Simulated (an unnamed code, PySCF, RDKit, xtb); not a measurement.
# CHBFO: from the formula to a structure

Task: start from the formula CHBFO (odd number of electrons), draw up candidate structures, narrow them down in stages, and characterise the one that lies lowest at 298.15 K.

The funnel: GFN2-xTB relaxations, single points with a density functional, relaxations at r2SCAN-D4/def2-SVP, harmonic vibrations, and a last energy at a higher level. All values are calculated.

6 further runs of the same task are left out: 6 set aside as unsound or not needed.

### 1 Drawing up candidates

A program enumerates the bonding patterns with one Lewis structure each (two rings at most, one unusual centre or charged pair), with their diastereomers. O–O, O–halogen and N–halogen bonds and N–N–N chains are not drawn. That gives 20 candidates.

c014 O/[C]=B\F; c040 [CH+]=[B-]([O])F; c088 [O]/[BH-]=[C+]/F; c095 O/B=[C]/F; c114 O/[C]=B/F; c206 O/B=[C]\F; c327 F[B@@H-]1[C]=[O+]1; c393 O=C[B]F; c405 [O]/[BH-]=[C+]\F; c489 [B]O[CH]F; c528 F[C@@H]1[B]O1; c568 FB1[CH]O1; c581 [B]=C(O)F; c586 F[C]1BO1; c688 F[B-]1=[C][OH+]1; c699 [CH]O[B]F; c769 [BH]C(=O)F; c789 O=[C]BF; c892 O=B[CH]F; c983 [BH]O[C]F.

Candidates are built by distance geometry, with a force field where one applies, in up to four conformers (letters a to d). 10 starts with atoms placed at random are added, to find patterns that the rules miss.

**Question.** With final energies at CCSD(T)/def2-SVP + MP2/def2-TZVPP - MP2/def2-SVP, which structure will this search put lowest in free energy, and by what margin?

| quantity | value |
| --- | --- |
| lowest structure found | O=[C]BF, doublet, Cs |
| next finalist | O=B[CH]F, doublet, 15.8 kcal/mol higher in G |
| share at equilibrium, among the finalists | 100.0 % |
| harmonic wavenumbers, lowest and highest (r2SCAN-D4/def2-SVP) | 195 and 2643 cm⁻¹ |
| rotational constants, same geometry | 1.867, 0.137, 0.1276 cm⁻¹ |
| dipole moment (PBE0/def2-TZVPD) | 0.69 D |
| HOMO energy (highest over α and β) (PBE0/def2-TZVPD) | -6.36 eV |
| LUMO energy (lowest over α and β) (PBE0/def2-TZVPD) | -2.83 eV |
| lowest excitation (TD-CAM-B3LYP/def2-SVPD) | 1.63 eV (f = 0.000) |
| strongest of the states computed, same level | 5.71 eV (f = 0.155) |
| vertical ionisation energy (to the singlet cation) | 8.97 eV |
| vertical electron affinity | 0.62 eV |
| vertical quartet less doublet | +6.33 eV |

The lowest structure found is `O=[C]BF`. Among the finalists first place is clear (15.8 kcal/mol); structures outside the list aren't covered. GFN2-xTB, r2SCAN-D4/def2-SVP, r2SCAN-D4/def2-SVP, relaxed, HF/def2-SVP and MP2/def2-SVP already put its bonding pattern lowest among the structures in one piece; HF/STO-3G favours the doublet O=B[CH]F. The stability test raises a flag; for an open shell a flag towards a general spinor solution can be the free rotation of the spin. The search is not exhaustive (a finite list of starts, one conformer a finalist), so a lower isomer can't be ruled out.
